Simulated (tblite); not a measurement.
# C6H8AlF3: the cost of one run

Programs: tblite 0.8.0 and PySCF 2.14.0, with density-fitted response routines of our own. Each step states its level of theory. These are calculated values for one molecule in the gas phase, unless marked as measured. Atoms count from 0, in the outputs and in this text.

## Step 1: The starting structure

18 atoms, charge 0, multiplicity 1; geometry from: force field or distance geometry start.

Bonds of the start (Å): F0–C1 1.37, C1–F2 1.37, C1–C3 1.34, C3–F4 1.35, C3–C5 1.52, C5–C6 1.54, C6–C7 1.53, C7–Al8 1.96, Al8–C9 1.96, C9–C5 1.54, C5–H10 1.12, C6–H11 1.12, C6–H12 1.10, C7–H13 1.12, C7–H14 1.11, Al8–H15 1.61, C9–H16 1.12, C9–H17 1.11.

## Step 2: Relaxing the molecule with GFN2-xTB

The job: settings as JSON, then the geometry in Å.

```
{"job": {"kind": "relax", "xc": "GFN2-xTB", "basis": "xTB"}, "charge": 0, "multiplicity": 1}
F      2.672700    -0.309100     1.618200
C      2.643500    -0.847500     0.363900
F      3.798600    -1.404600    -0.116000
C      1.527700    -0.856100    -0.370900
F      1.561900    -1.447900    -1.585000
C      0.229800    -0.270500     0.154900
C     -0.976100    -0.685100    -0.705800
C     -2.223200     0.069900    -0.247600
Al    -1.559400     1.838000     0.263600
C      0.309800     1.262400     0.220200
H      0.057000    -0.661000     1.185500
H     -1.152100    -1.786800    -0.618500
H     -0.786500    -0.444700    -1.761100
H     -2.959000     0.132100    -1.085200
H     -2.696400    -0.417100     0.631800
H     -2.102800     2.551800     1.600500
H      0.797500     1.688900    -0.688700
H      0.848300     1.593600     1.128700
```

The run is started by

```sh
$ OMP_NUM_THREADS=1 python probes_run.py task.json out
```

One launch serves the whole session: the jobs run in the order shown.

Q: Estimate the wall time and peak memory of this first job on 1 thread of Arm Neoverse N1, shared host.

About 2 s, with a peak of 0.18 GiB.
